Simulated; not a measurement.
C2H7B2N, SMILES CB1BCN1, a single point in a Gaussian basis

With the program's Python interface.

Contents of `c2h7b2n.xyz`:
```text
12

C    -1.73340    0.85710    0.23940
B    -0.34970    0.24290    0.09080
B     0.38010   -1.19410    0.58460
C     1.70520   -0.58780   -0.18680
N     0.97580    0.60480   -0.61150
H    -1.79820    1.88750   -0.31250
H    -2.51450    0.22490   -0.20700
H    -1.97230    1.08770    1.29310
H     0.15840   -2.14920    1.26150
H     2.48640   -0.37480    0.51670
H     1.91790   -1.23700   -1.02480
H     0.82090    0.58290   -1.60940
```

The cells in order, each with its output:

**Cell 1**
```python
from pathlib import Path

import dft as az
import numpy as np
```

**Cell 2**
```python
BASIS_SET = "def2-SVP"
XC = "BLYP"

geometry = az.Crystal.molecule_from_extxyz("c2h7b2n.xyz")
```

**Cell 3**
```python
model = (
    geometry.calculation()
    .basis(gaussian=BASIS_SET)
    .functional(XC)
    .forces()
    .orbitals()
)
result = model.run(threads=1, pin="off", runs_dir="c2h7b2n_runs")
summary = result.report
```

**Cell 4**
```python
summary["mean_field"]["state"]["spin_squared"]
```
Output:
```text
7.105427357601002e-15
```

**Cell 5**
```python
summary["free_energy_ev"]
```
Output:
```text
-5022.289201498871
```

**Cell 6**
```python
summary["published_state_doubts"]
```
Output:
```text
[]
```

**Cell 7**
```python
print("reference energy %16.6f eV" % summary["reference_energy_ev"])
print("total energy     %16.6f eV" % summary["free_energy_ev"])
print("occupied (up, down):", summary["n_occupied"], " virtual:", summary["n_virtual"], " frozen:", summary["n_frozen"])
```
Output:
```text
reference energy     -5022.289201 eV
total energy         -5022.289201 eV
occupied (up, down): [18, 18]  virtual: [87, 87]  frozen: 0
```

**Cell 8**
```python
state = summary["mean_field"]["state"]
print(f"mean field: {state['energy']['hartree']:.7f} Ha, <S^2> = {abs(state['spin_squared']):.4f}, stability: {state.get('stability', {}).get('kind')}")
```
Output:
```text
mean field: -184.5657239 Ha, <S^2> = 0.0000, stability: minimum
```

**Cell 9**
```python
symbols = [site.symbol for site in geometry.cartesian_sites]
print("forces (eV/A)")
for symbol, f in zip(symbols, summary["forces_ev_ang"]):
    print(f"  {symbol:2s} {f[0]:9.4f} {f[1]:9.4f} {f[2]:9.4f}")
```
Output:
```text
forces (eV/A)
  C    -0.3367    3.0052   -1.4512
  B     1.8778   -0.0636   -0.3440
  B     1.1144    0.4885    0.5996
  C    -1.7829   -1.4563    1.1628
  N    -3.1962    0.1262    0.4657
  H    -0.1147   -1.1665    0.6374
  H    -0.3064   -0.3328    0.1347
  H    -0.1512   -0.2725    0.2264
  H     0.0335   -0.7895   -0.1159
  H     1.4651    0.0775    0.2868
  H     1.0782   -0.6928   -0.5793
  H     0.3191    1.0767   -1.0229
```

**Cell 10**
```python
charges = summary["charge_distribution"]
print("dipole moment", round(4.803205 * float(np.linalg.norm(charges["dipole_moment_e_ang"])), 3), "D")
print("Mulliken:", [(s, round(q, 3)) for s, q in zip(symbols, charges["mulliken_charges_e"])])
```
Output:
```text
dipole moment 1.198 D
Mulliken: [('C', 0.144), ('B', -0.221), ('B', -0.045), ('C', 0.089), ('N', -0.092), ('H', 0.002), ('H', 0.026), ('H', 0.033), ('H', -0.027), ('H', 0.011), ('H', -0.005), ('H', 0.085)]
```

**Cell 11**
```python
lines = Path(summary["orbitals_path"]).read_text().splitlines()
field_of = lambda key: [line.split("=")[1].strip() for line in lines if line.startswith(key)]
orbitals = [(27.211386 * float(e), s, float(n)) for e, s, n in zip(field_of("Ene="), field_of("Spin="), field_of("Occup="))]
homo = max(e for e, _, n in orbitals if n > 0.5)
lumo = min(e for e, _, n in orbitals if n < 0.5)
for e, spin, n in sorted(orbitals):
    if homo - 10 < e < lumo + 5:
        print(f"{spin:6s} {e:10.3f} eV  occupation {n:.0f}")
```
Output:
```text
Alpha     -12.579 eV  occupation 2
Alpha     -11.189 eV  occupation 2
Alpha     -10.163 eV  occupation 2
Alpha      -9.650 eV  occupation 2
Alpha      -9.617 eV  occupation 2
Alpha      -8.959 eV  occupation 2
Alpha      -8.404 eV  occupation 2
Alpha      -7.402 eV  occupation 2
Alpha      -5.522 eV  occupation 2
Alpha      -5.130 eV  occupation 2
Alpha      -3.045 eV  occupation 0
Alpha       0.504 eV  occupation 0
Alpha       0.891 eV  occupation 0
Alpha       1.515 eV  occupation 0
```

Reading the output:
- Total energies depend on the basis set; only differences at equal settings carry meaning.
- The geometry is a force-field or estimated start, not a minimum of this method, and the basis set is short of its limit.
- Alpha marks a spatial orbital of a restricted run, filled by both spins.
- Levels such as HOMO and LUMO are orbital energies: with these approximate functionals they aren't the ionisation energy and electron affinity, and their gap isn't the fundamental gap.
- Finished in 3.9 s on 1 thread of Arm Neoverse V1 (shared host), peak memory 0.2 GiB.

(Lines on the test bed's own set-up are left out of the output.)
